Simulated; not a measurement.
**Ionisation of Cm: one atom, several choices of relativity**

An exercise on one series of results from a longer session: the logs are not shown, and one member is left open.

The numbers are computed with a radial shooting solver on a logarithmic mesh, Libxc functionals (Kohn-Sham, PBE, spin-unpolarised, spherical densities), except any that are marked as measured or tabulated.

**The atom as given**

| Property | Result |
| --- | --- |
| element | curium (Z = 96) |
| charge | 0 |
| electrons | 96 |
| configuration | [Rn] 5f7 6d1 7s2 |
| ion | Cm⁺, [Rn] 5f7 7s2 |
| choices | non-relativistic; scalar-relativistic; Dirac, 2j+1 shares; Dirac, low j first; scalar-relativistic, finite nucleus; Dirac, 2j+1 shares, finite nucleus; Dirac, c × 100; Dirac, c × 1.5; Dirac, c × 0.85 |

The first run:

Settings of this run:

```text
Z 96
configuration [Rn] 5f7 6d1 7s2
relativity non-relativistic
functional pbe,pbe
spin unpolarised
nucleus point
```

Among the steps run: non-relativistic: Cm.

One of the session's tables, all rows but one given; the rest of the session is left out.

It belongs to the step «non-relativistic: Cm». Radial moments (bohr):

| level | <r> | outermost maximum (interpolated) | 90 % within | nodes |
| --- | --- | --- | --- | --- |
| 5s | 0.7049 | 0.672 | 0.991 | 4 |
| 5p | 0.7320 | 0.690 | 1.04 | 3 |
| 5d | 0.8047 | 0.734 | 1.17 | 2 |
| 6s | ? | ? | ? | ? |
| 6p | 1.779 | 1.57 | 2.57 | 4 |
| 5f | 1.118 | 0.874 | 1.76 | 1 |
| 6d | 2.842 | 2.12 | 4.50 | 3 |
| 7s | 4.519 | 3.90 | 6.60 | 6 |

Estimate the missing values for 6s.

As computed: <r>: 1.581; outermost maximum (interpolated): 1.44; 90 % within: 2.25; nodes: 5. In the column «<r>» it lies between 5f (1.118) and 6p (1.779).

Limits of these values: Spin polarisation and multiplet splitting of open shells are left out at every level.

Run times: 18 timed runs behind this took 0.15 to 0.28 s of wall time each (median 0.24 s), on one thread (processor not recorded).
